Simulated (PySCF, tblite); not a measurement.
**C₅H₁₂BBrSi: geometry, infrared bands and NMR shifts**

What infrared bands and NMR shifts should C₅H₁₂BBrSi (`B[C@@]1([SiH](C)C)C[C@H]1Br`) show?

Computed with tblite 0.8.0 and PySCF 2.14.0, with density-fitted response routines of our own, on a single molecule in the gas phase. Atoms count from 0, in the outputs and in this text.

## Step 1: The starting structure

20 atoms, charge 0, multiplicity 1; geometry from: force field or distance geometry start.

Bonds of the start (Å): B0–C1 1.59, C1–Si2 1.87, Si2–C3 1.88, Si2–C4 1.87, C1–C5 1.53, C5–C6 1.53, C6–Br7 1.96, C6–C1 1.54, B0–H8 1.18, B0–H9 1.18, Si2–H10 1.47, C3–H11 1.11, C3–H12 1.12, C3–H13 1.10, C4–H14 1.11, C4–H15 1.11, C4–H16 1.11, C5–H17 1.11, C5–H18 1.11, C6–H19 1.12.

## Step 2: Relaxing the molecule with GFN2-xTB

Job settings and geometry (Å):

```
{"job": {"kind": "relax", "xc": "GFN2-xTB", "basis": "xTB"}, "charge": 0, "multiplicity": 1}
B      1.201400     1.431700    -0.733700
C      0.867300     0.032500    -0.057100
Si    -0.915700    -0.411400     0.280800
C     -1.874300    -0.386100    -1.338700
C     -1.665600     0.837700     1.459900
C      1.722300    -1.132300    -0.547800
C      1.901200    -0.616800     0.876700
Br     3.611800     0.288300     1.163000
H      1.452900     2.369100    -0.060800
H      1.025400     1.571500    -1.890000
H     -1.016800    -1.749100     0.875800
H     -1.427800    -1.131500    -2.027500
H     -2.936700    -0.663300    -1.126900
H     -1.822800     0.619200    -1.781200
H     -2.726100     0.583900     1.655600
H     -1.617800     1.851500     1.010500
H     -1.092300     0.836200     2.406700
H      2.562600    -0.878100    -1.230400
H      1.229700    -2.121000    -0.591800
H      1.516300    -1.321200     1.653900
```

Command:

```bash
> OMP_NUM_THREADS=1 python probes_run.py task.json out
```

One launch serves the whole session: the jobs run in the order shown.

Standard output:

```text
step      E/eV     max force
  0    -647.87537    2.049
  1    -648.05857    0.970
  2    -648.15075    0.503
  3    -648.18377    0.447
  4    -648.22788    0.397
  5    -648.24212    0.378
  6    -648.25745    0.287
  7    -648.26525    0.252
  8    -648.27013    0.155
  9    -648.27255    0.107
 10    -648.27439    0.111
 11    -648.27628    0.141
 12    -648.27830    0.117
 13    -648.27996    0.119
 14    -648.28117    0.100
 15    -648.28219    0.087
 16    -648.28328    0.096
 17    -648.28443    0.082
 18    -648.28536    0.072
 19    -648.28595    0.045
 20    -648.28632    0.042
 21    -648.28660    0.038
 22    -648.28689    0.036
 23    -648.28719    0.038
 24    -648.28752    0.040
 25    -648.28785    0.043
 26    -648.28819    0.041
 27    -648.28851    0.040
 28    -648.28883    0.036
 29    -648.28914    0.044
 30    -648.28943    0.050
 31    -648.28967    0.038
 32    -648.28985    0.030
 33    -648.29001    0.035
 34    -648.29018    0.042
 35    -648.29035    0.031
 36    -648.29050    0.034
 37    -648.29063    0.026
 38    -648.29078    0.044
 39    -648.29099    0.051
 40    -648.29120    0.038
 41    -648.29136    0.032
 42    -648.29146    0.020
 43    -648.29155    0.027
 44    -648.29164    0.029
 45    -648.29171    0.019
 46    -648.29176    0.017
 47    -648.29179    0.016
 48    -648.29183    0.017
 49    -648.29188    0.022
 50    -648.29193    0.022
 51    -648.29197    0.017
 52    -648.29201    0.018
 53    -648.29205    0.026
 54    -648.29211    0.024
 55    -648.29215    0.014
 56    -648.29217    0.008
```

The steps of the relaxation: (not every step is listed)

```csv
step,energy from step 0 (eV),largest force (eV/Å)
0,0.0000,2.0490
1,-0.1832,0.9704
2,-0.2754,0.5030
3,-0.3084,0.4465
4,-0.3525,0.3972
5,-0.3668,0.3784
6,-0.3821,0.2871
7,-0.3899,0.2521
8,-0.3948,0.1551
12,-0.4029,0.1171
16,-0.4079,0.0962
20,-0.4110,0.0424
24,-0.4121,0.0404
28,-0.4135,0.0361
32,-0.4145,0.0303
36,-0.4151,0.0344
40,-0.4158,0.0383
44,-0.4163,0.0289
48,-0.4165,0.0168
51,-0.4166,0.0167
52,-0.4166,0.0179
53,-0.4167,0.0257
54,-0.4167,0.0240
55,-0.4168,0.0136
56,-0.4168,0.0081
```

Close pairs (by a distance rule), those that changed most:

```csv
bond,before (Å),after (Å),change (Å)
C1–Si2,1.868,1.918,+0.050
B0–C1,1.590,1.543,-0.046
C1–C6,1.537,1.492,-0.045
C6–H19,1.117,1.081,-0.036
C5–C6,1.525,1.493,-0.033
C3–H12,1.118,1.085,-0.033
C5–H17,1.112,1.081,-0.031
Si2–C4,1.874,1.899,+0.024
```

The end geometry stands in the next job.

## Step 3: Infrared spectrum with GFN2-xTB

Job settings and geometry (Å):

```
{"job": {"kind": "ir", "xc": "GFN2-xTB", "basis": "xTB"}, "charge": 0, "multiplicity": 1}
B      1.079179     1.414707    -0.691030
C      0.926321    -0.007209    -0.110525
Si    -0.915120    -0.395962     0.258165
C     -1.879235    -0.396451    -1.377173
C     -1.602489     0.886971     1.477308
C      1.756763    -1.186907    -0.549344
C      1.893429    -0.639841     0.832579
Br     3.520518     0.290260     1.307233
H      1.268092     2.323949     0.020420
H      0.946131     1.588470    -1.840716
H     -0.939337    -1.745129     0.861823
H     -1.456478    -1.098225    -2.089850
H     -2.915975    -0.674464    -1.216144
H     -1.868395     0.586509    -1.839452
H     -2.635126     0.670049     1.732439
H     -1.570684     1.886528     1.052232
H     -1.033414     0.907993     2.402084
H      2.561555    -1.010183    -1.249689
H      1.298567    -2.161398    -0.659371
H      1.560549    -1.228989     1.675975
```

Standard output:

```text
mode    cm-1     km/mol
  1      22.6      0.22
  2      74.4      1.41
  3     112.2      0.18
  4     115.7      0.77
  5     124.6      0.68
  6     147.7      0.97
  7     157.4      2.28
  8     168.8      1.55
  9     197.9      1.88
 10     234.1      3.32
 11     240.8      1.51
 12     323.9      0.92
 13     369.1      4.52
 14     570.6     22.99
 15     597.9      4.89
 16     615.6     78.92
 17     653.6     89.99
 18     708.2     27.59
 19     761.4      5.59
 20     797.8      0.60
 21     804.8     52.52
 22     824.9     44.65
 23     832.2    175.58
 24     834.7    135.29
 25     852.3     76.48
 26     866.5    333.19
 27     924.3      2.38
 28     972.5     20.70
 29    1030.9     51.79
 30    1060.2      5.26
 31    1079.2     11.06
 32    1104.0     14.04
 33    1190.5     45.82
 34    1235.7    116.87
 35    1369.5     23.48
 36    1372.2      5.42
 37    1379.2     44.45
 38    1467.3     13.97
 39    1474.8      0.32
 40    1477.6      0.40
 41    1479.0      0.63
 42    1481.9      1.84
 43    2143.1    304.43
 44    2630.3     79.76
 45    2664.1    116.73
 46    3033.6      9.36
 47    3038.7     24.09
 48    3040.1     21.32
 49    3041.2     10.09
 50    3043.8     12.77
 51    3046.7      5.10
 52    3050.1     49.07
 53    3052.3     28.01
 54    3074.5     22.10
```

Which atoms move in the most intense modes:

```csv
cm⁻¹,km/mol,atoms
654,90.0,H10 85 %
832,175.6,"H16 25 %, Si2 19 %, C4 11 %, H15 11 %"
835,135.3,"H11 22 %, H13 19 %, H15 11 %, C3 10 %"
866,333.2,"H18 14 %, C1 13 %, H8 11 %, B0 10 %"
1236,116.9,"H19 67 %, C6 11 %"
2143,304.4,H10 97 %
2630,79.8,"H9 55 %, H8 41 %"
2664,116.7,"H8 51 %, H9 38 %, B0 11 %"
```

## Step 4: NMR shieldings: PBE0/pcSseg-1

Same as in step 3 but for these lines:

```diff
@@ -1,2 +1,2 @@
-{"job": {"kind": "ir", "xc": "GFN2-xTB", "basis": "xTB"}, "charge": 0, "multiplicity": 1}
+{"job": {"kind": "nmr", "xc": "PBE0", "basis": "pcSseg-1"}, "charge": 0, "multiplicity": 1}
 B      1.079179     1.414707    -0.691030
```

With the program's defaults for keys left out, this is: GIAO PBE0/pcSseg-1 NMR shielding, non-relativistic, gas phase.

Standard output:

```text
coarse grid: 74488 points
cycle   1  E = -3085.1393711615  dE = -5.040e-01  |g| = 8.291e-01  |ddm| = 4.060e+00
cycle   2  E = -3085.1306908404  dE =  8.680e-03  |g| = 6.284e-01  |ddm| = 8.885e-01
cycle   3  E = -3085.2038599438  dE = -7.317e-02  |g| = 1.565e-01  |ddm| = 6.430e-01
cycle   4  E = -3085.2098297839  dE = -5.970e-03  |g| = 3.638e-02  |ddm| = 1.860e-01
cycle   5  E = -3085.2100944695  dE = -2.647e-04  |g| = 9.793e-03  |ddm| = 4.369e-02
cycle   6  E = -3085.2101181266  dE = -2.366e-05  |g| = 1.460e-03  |ddm| = 9.648e-03
cycle   7  E = -3085.2101185222  dE = -3.956e-07  |g| = 7.843e-04  |ddm| = 2.467e-03
final grid: 156712 points
cycle   8  E = -3085.2100928343  dE =  9.492e-08  |g| = 1.205e-03  |ddm| = 4.109e-03
cycle   9  E = -3085.2100922291  dE =  6.052e-07  |g| = 1.938e-03  |ddm| = 3.475e-03
cycle  10  E = -3085.2100932263  dE = -9.972e-07  |g| = 9.038e-05  |ddm| = 2.119e-03
cycle  11  E = -3085.2100932280  dE = -1.730e-09  |g| = 1.192e-05  |ddm| = 1.068e-04
cycle  12  E = -3085.2100932280  dE = -3.001e-11  |g| = 6.802e-06  |ddm| = 1.949e-05
converged SCF energy = -3085.2100932280

GIAO shielding tensors (ppm)
atom      isotropic    diamagn.    paramagn.     s11        s22        s33       span
  0 B       12.930     192.643    -179.713    -58.231    -32.732    129.753    187.984
  1 C      154.515     257.554    -103.039    114.321    144.872    204.353     90.031
  2 Si     349.142     881.575    -532.434    323.127    336.370    387.928     64.801
  3 C      189.292     254.099     -64.807    186.106    189.029    192.741      6.634
  4 C      187.969     254.055     -66.086    184.766    186.423    192.718      7.951
  5 C      163.732     251.628     -87.896    129.889    164.338    196.968     67.079
  6 C      142.082     248.541    -106.459    103.177    127.940    195.129     91.953
  7 Br    2178.725    3121.907    -943.182   1599.259   1945.640   2991.276   1392.016
  8 H       23.722      31.071      -7.348     14.916     27.200     29.051     14.134
  9 H       23.790      31.432      -7.642     16.171     26.896     28.302     12.131
 10 H       27.868      31.010      -3.143     24.728     27.115     31.761      7.033
 11 H       31.206      31.515      -0.309     26.050     29.865     37.704     11.654
 12 H       31.685      29.573       2.112     26.841     28.439     39.775     12.935
 13 H       31.607      31.781      -0.174     27.319     29.628     37.874     10.555
 14 H       31.650      29.512       2.138     26.740     28.367     39.841     13.101
 15 H       31.687      31.705      -0.018     27.721     29.652     37.689      9.967
 16 H       31.089      31.295      -0.206     25.986     30.049     37.233     11.247
 17 H       30.687      31.873      -1.186     24.784     28.996     38.282     13.498
 18 H       30.249      31.879      -1.630     25.254     27.658     37.833     12.579
 19 H       28.412      30.836      -2.424     20.390     28.727     36.119     15.729
```

Run time: 88 s. Hardware: 1 thread of Arm Neoverse N1, shared host; peak memory 0.96 GiB.

Shifts follow as δ = σ(reference) − σ, with reference shieldings (ppm) from runs at the same level and on the same kind of geometry: 1H TMS 31.72, 13C TMS 186.9, 29Si TMS 349.2, 11B BF3·OEt2 100.1, 79Br HBr 2622. The references are single molecules in the gas phase. Atoms listed in one row are averaged.

```csv
atoms,environment,σ (ppm),δ (ppm),δ scaled to CDCl3
C6,three-membered-ring carbon bearing a halogen,142.1,44.8,27.0
C1,three-membered-ring carbon,154.5,32.4,29.7
C5,three-membered-ring carbon,163.7,23.2,20.7
C4,methyl carbon bonded to Si,188.0,-1.0,-2.9
C3,methyl carbon bonded to Si,189.3,-2.4,-4.2
"H8, H9",hydrogen on a boron bonded to C,23.76,7.96,–
H10,hydrogen on a silicon bonded to 3 C,27.87,3.85,–
H19,hydrogen on a three-membered-ring carbon bearing a halogen,28.41,3.30,3.22
H18,hydrogen on a three-membered-ring carbon,30.25,1.47,1.49
H17,hydrogen on a three-membered-ring carbon,30.69,1.03,1.08
"H14, H15, H16",hydrogen on a methyl carbon bonded to Si,31.48,0.24,0.33
"H11, H12, H13",hydrogen on a methyl carbon bonded to Si,31.50,0.22,0.31
B0,"boron bonded to C, 2 H",12.9,87.1,–
Si2,"silicon bonded to 3 C, H",349.1,0.0,–
Br7,bromine bonded to C,2179,443,–
```

The scaled column applies a straight-line fit of computed shieldings to shifts measured in CDCl3, with any fitted terms for Cl, Br or S neighbours (root-mean-square error 0.16 ppm for H, 1.9 ppm for C).

The run also stored atomic charges by several schemes (e):

```csv
atoms,Mulliken,IAO,Hirshfeld,ESP fit
B0,0.25,0.04,0.13,0.41
C1,-0.72,-0.37,-0.15,-0.20
Si2,0.82,0.94,0.39,0.80
C3,-0.61,-0.72,-0.21,-0.78
C4,-0.61,-0.72,-0.21,-0.75
C5,-0.08,-0.27,-0.09,-0.25
C6,-0.16,-0.16,-0.03,-0.29
Br7,-0.12,-0.05,-0.04,-0.07
```

Mayer bond orders: B0–C1 0.95, C1–Si2 0.75, Si2–C3 0.98, Si2–C4 0.99, C1–C5 0.94, C5–C6 0.90, C6–Br7 1.02, C6–C1 0.93.

Ring of atoms C1, C5, C6: NICS(0) -42.0, NICS(1) -7.9, NICS(1)zz -18.1 ppm (means of both faces).

In rings of three or four atoms NICS is ruled by the nearby σ bonds, so it says little on aromaticity.

## Step 5: Results

```
                                                              quantity                                         value
                             strongest single infrared mode (GFN2-xTB)                          866 cm⁻¹, 333 km/mol
                                          zero-point energy (GFN2-xTB)                                 95.7 kcal/mol
                                13C shifts against TMS (PBE0/pcSseg-1)              44.8, 32.4, 23.2, -1.0, -2.4 ppm
1H shifts against TMS (PBE0/pcSseg-1, means over atoms taken as alike)  7.96, 3.85, 3.30, 1.47, 1.03, 0.24, 0.22 ppm
                           11B shifts against BF3·OEt2 (PBE0/pcSseg-1)                                      87.1 ppm
                               29Si shifts against TMS (PBE0/pcSseg-1)                                       0.0 ppm
                               79Br shifts against HBr (PBE0/pcSseg-1)                                       443 ppm
```

In words: Relaxing lowered the energy by 0.417 eV in 56 steps; the close pair that moved most is C1–Si2, from 1.868 to 1.918 Å. All 54 modes are real, so the xTB geometry is a minimum. The strongest single mode, at 866 cm⁻¹, has its largest shares on H18, C1, H8 and B0 (the list is cut at 4 atoms). Unscaled tight-binding wavenumbers are off by several per cent, some by more. Its intensities can rank the bands wrongly. C6 stands next to heavy halogen, whose spin-orbit shielding this run leaves out, so the computed shift lies too far downfield, most of all for carbon beside Br or I. At PBE0/pcSseg-1: The largest span, 1392 ppm, is at Br7, where the paramagnetic term is -943 ppm. Spin-orbit coupling is left out, which matters for shieldings and couplings at and beside the heavy atoms.
